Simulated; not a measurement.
# F started on an O site in antifluorite Li2O, 96 atoms, charge 0

Aim: let the atoms about the defect relax, then find its formation energy, its levels in the gap and its spin by PBEsol, HSE06 and r²SCAN.

Method: density functional theory, PAW datasets, plane waves.

## 1. The starting cell

96 atoms (64 Li, 31 O, 1 F); a = 9.160 Å, b = 9.160 Å, c = 9.160 Å, α = 90.00°, β = 90.00°, γ = 90.00°. All atoms were shaken off their sites by about 0.02 Å along each axis. Defect site 1: (0.500, 0.500, 0.500). Starting moments add up to 1 μB.

Plan of the steps: (2) PBEsol relaxation at the single k point (¼, ¼, ¼), on 1 × NVIDIA GB200 with 8 threads of Arm Neoverse-V2; (3) HSE06 single point at the single k point (¼, ¼, ¼), on 1 × NVIDIA GB200 with 8 threads of Arm Neoverse-V2; (4) r²SCAN single point at the single k point (¼, ¼, ¼), on 1 × NVIDIA GB200 with 8 threads of Arm Neoverse-V2.

## 2. PBEsol relaxation in the fixed cell

The input, in.yaml:

```yaml
crystal:
  lattice:
    - [9.159774, 0.000000, 0.000000]
    - [0.000000, 9.159774, 0.000000]
    - [0.000000, 0.000000, 9.159774]
  atoms:
    - { symbol: Li, position: [0.376252, 0.129415, 0.126346] }
    - { symbol: Li, position: [0.376841, 0.125595, 0.623227] }
    - { symbol: Li, position: [0.373446, 0.623558, 0.128352] }
    - { symbol: Li, position: [0.375017, 0.627461, 0.628983], spin: 0.111 }
    - { symbol: Li, position: [0.874646, 0.128220, 0.124545] }
    - { symbol: Li, position: [0.871491, 0.128780, 0.626003] }
    - { symbol: Li, position: [0.873594, 0.624675, 0.125005] }
    - { symbol: Li, position: [0.876790, 0.624146, 0.624464] }
    - { symbol: Li, position: [0.126626, 0.376091, 0.124616] }
    - { symbol: Li, position: [0.125492, 0.375984, 0.625783] }
    - { symbol: Li, position: [0.125923, 0.874526, 0.123633] }
    - { symbol: Li, position: [0.128011, 0.876445, 0.626112] }
    - { symbol: Li, position: [0.621104, 0.379445, 0.124079] }
    - { symbol: Li, position: [0.622610, 0.373411, 0.624908], spin: 0.111 }
    - { symbol: Li, position: [0.623650, 0.874742, 0.123274] }
    - { symbol: Li, position: [0.625034, 0.874795, 0.627833] }
    - { symbol: Li, position: [0.125317, 0.126665, 0.374578] }
    - { symbol: Li, position: [0.122343, 0.124023, 0.870479] }
    - { symbol: Li, position: [0.123488, 0.624944, 0.376850] }
    - { symbol: Li, position: [0.122383, 0.623028, 0.871488] }
    - { symbol: Li, position: [0.620700, 0.128656, 0.372706] }
    - { symbol: Li, position: [0.623880, 0.122886, 0.873910] }
    - { symbol: Li, position: [0.625825, 0.622593, 0.374926], spin: 0.111 }
    - { symbol: Li, position: [0.624058, 0.626753, 0.876291] }
    - { symbol: Li, position: [0.127852, 0.128110, 0.126595] }
    - { symbol: Li, position: [0.130287, 0.125055, 0.626584] }
    - { symbol: Li, position: [0.122352, 0.628514, 0.124626] }
    - { symbol: Li, position: [0.126393, 0.621467, 0.623331] }
    - { symbol: Li, position: [0.622879, 0.127230, 0.121292] }
    - { symbol: Li, position: [0.625213, 0.124715, 0.623979] }
    - { symbol: Li, position: [0.625718, 0.626809, 0.127881] }
    - { symbol: Li, position: [0.619767, 0.625249, 0.623996], spin: 0.111 }
    - { symbol: Li, position: [0.375939, 0.379538, 0.371775], spin: 0.111 }
    - { symbol: Li, position: [0.376384, 0.371736, 0.872999] }
    - { symbol: Li, position: [0.374419, 0.874722, 0.371047] }
    - { symbol: Li, position: [0.376950, 0.875906, 0.876239] }
    - { symbol: Li, position: [0.873880, 0.375945, 0.377397] }
    - { symbol: Li, position: [0.874179, 0.373940, 0.877254] }
    - { symbol: Li, position: [0.876834, 0.874702, 0.376488] }
    - { symbol: Li, position: [0.872741, 0.877854, 0.874580] }
    - { symbol: Li, position: [0.375906, 0.373861, 0.126890] }
    - { symbol: Li, position: [0.371483, 0.379837, 0.625228], spin: 0.111 }
    - { symbol: Li, position: [0.377076, 0.870445, 0.117991] }
    - { symbol: Li, position: [0.371922, 0.879364, 0.627298] }
    - { symbol: Li, position: [0.874247, 0.376871, 0.128000] }
    - { symbol: Li, position: [0.876222, 0.372820, 0.627295] }
    - { symbol: Li, position: [0.870684, 0.876554, 0.125512] }
    - { symbol: Li, position: [0.873524, 0.877177, 0.623105] }
    - { symbol: Li, position: [0.377046, 0.129230, 0.374331] }
    - { symbol: Li, position: [0.375458, 0.123909, 0.872875] }
    - { symbol: Li, position: [0.377473, 0.627454, 0.381518], spin: 0.111 }
    - { symbol: Li, position: [0.375397, 0.620714, 0.878629] }
    - { symbol: Li, position: [0.872858, 0.126778, 0.370938] }
    - { symbol: Li, position: [0.873555, 0.126000, 0.878010] }
    - { symbol: Li, position: [0.872090, 0.625293, 0.377410] }
    - { symbol: Li, position: [0.873501, 0.625953, 0.876653] }
    - { symbol: Li, position: [0.121225, 0.372835, 0.380933] }
    - { symbol: Li, position: [0.121163, 0.378448, 0.873774] }
    - { symbol: Li, position: [0.123499, 0.874711, 0.374707] }
    - { symbol: Li, position: [0.123582, 0.873327, 0.875481] }
    - { symbol: Li, position: [0.625361, 0.376046, 0.374588], spin: 0.111 }
    - { symbol: Li, position: [0.625296, 0.381077, 0.872802] }
    - { symbol: Li, position: [0.625883, 0.874992, 0.374908] }
    - { symbol: Li, position: [0.625336, 0.873386, 0.874746] }
    - { symbol: O, position: [0.998390, 0.002108, 0.998855] }
    - { symbol: O, position: [0.000365, 0.000867, 0.498265] }
    - { symbol: O, position: [0.999493, 0.501401, 0.997280] }
    - { symbol: O, position: [0.001922, 0.503569, 0.499544] }
    - { symbol: O, position: [0.497374, 0.000319, 0.999242] }
    - { symbol: O, position: [0.500798, 0.999313, 0.498491] }
    - { symbol: O, position: [0.500078, 0.499896, 0.999579] }
    - { symbol: O, position: [0.250513, 0.251886, 0.999977] }
    - { symbol: O, position: [0.250472, 0.246211, 0.502365] }
    - { symbol: O, position: [0.251234, 0.750373, 0.993516] }
    - { symbol: O, position: [0.249193, 0.753138, 0.500998] }
    - { symbol: O, position: [0.748481, 0.247281, 0.001775] }
    - { symbol: O, position: [0.752618, 0.250297, 0.500911] }
    - { symbol: O, position: [0.747382, 0.752072, 0.003113] }
    - { symbol: O, position: [0.749588, 0.749489, 0.502639] }
    - { symbol: O, position: [0.247952, 0.000711, 0.252381] }
    - { symbol: O, position: [0.251729, 0.998865, 0.751694] }
    - { symbol: O, position: [0.249974, 0.503678, 0.255032] }
    - { symbol: O, position: [0.250740, 0.496218, 0.751685] }
    - { symbol: O, position: [0.747732, 0.000298, 0.246069] }
    - { symbol: O, position: [0.746588, 0.996104, 0.746251] }
    - { symbol: O, position: [0.750277, 0.500216, 0.249760] }
    - { symbol: O, position: [0.745748, 0.496105, 0.749207] }
    - { symbol: O, position: [0.999354, 0.248680, 0.248206] }
    - { symbol: O, position: [0.001607, 0.249699, 0.751453] }
    - { symbol: O, position: [0.000082, 0.749421, 0.251420] }
    - { symbol: O, position: [0.996161, 0.749127, 0.754168] }
    - { symbol: O, position: [0.504267, 0.248991, 0.247853] }
    - { symbol: O, position: [0.496139, 0.249939, 0.750959] }
    - { symbol: O, position: [0.499278, 0.753495, 0.252938] }
    - { symbol: O, position: [0.500217, 0.752204, 0.749065] }
    - { symbol: F, position: [0.498029, 0.500721, 0.502384], spin: 0.111 }
  symmetry: { detect: false }
kpoints:
  mp_grid: { grid: [1, 1, 1], shift: [0.25, 0.25, 0.25] }
hamiltonian:
  xc: pbesol
magnetization:
  spin_polarized: true
scf:
  occupations: { method: fermi_dirac, width: 0.01 }
relax:
  f_tol: 0.03
  max_steps: 80
  escape_saddle: false
  adjacent_minimum: "off"
output:
  forces: true
  eigenvalues: true
  populations: true
```

Run with:

```console
$ dft run in.yaml --threads 8 --pin off --max-ram 118750MiB --runs-dir r --events-out ev --progress --plain --backend cuda --devices 0, --max-vram 170GiB
```

The runs that follow: HSE06 single point; r²SCAN single point.

**Question.** What will these runs give? Wanted: for each run, formation energy; host gap; top filled to lowest empty; moment.

As calculated:

| level | time | formation energy (eV) | host gap (eV) | top filled to lowest empty (eV) | moment (μB) |
| --- | --- | --- | --- | --- | --- |
| PBEsol, relaxation | 14 s (GPU) | 2.23 | 4.87 | 0.73 | 1.00 |
| HSE06 | 23 s (GPU) | 2.32 | 6.65 | 1.55 | 1.00 |
| r²SCAN | 5.1 s (GPU) | 2.45 | 5.75 | 1.16 | 1.00 |

| quantity | value |
| --- | --- |
| relaxation | 14 recorded steps, 1.06 eV gained |
| largest shift | 0.48 Å (F96) |
| largest local moment | +0.15 μB on Li |

**What this shows.** Relaxation gains 1.06 eV, with shifts up to 0.48 Å (F96). The formation energy goes from 2.23 eV (PBEsol) to 2.45 eV (r²SCAN). The reservoirs are the elements' reference phases; where the defect changes the composition, the value depends on that choice. r²SCAN puts 1 localised level over 0.1 eV inside the gap, at 4.90 (filled) eV, the tightest of them shared by about 13 atoms. The price of HSE06 is about 4.5 times the time of r²SCAN here. The one k point lies off Γ, so the host's band edges aren't sampled; a defect level near or above the conduction edge can stay filled here though it would empty into the band on a fuller mesh. The host's edges were read at Γ, so band-like levels at this k point need not coincide with them. Finite-cell errors of some tenths of an eV remain in such numbers.
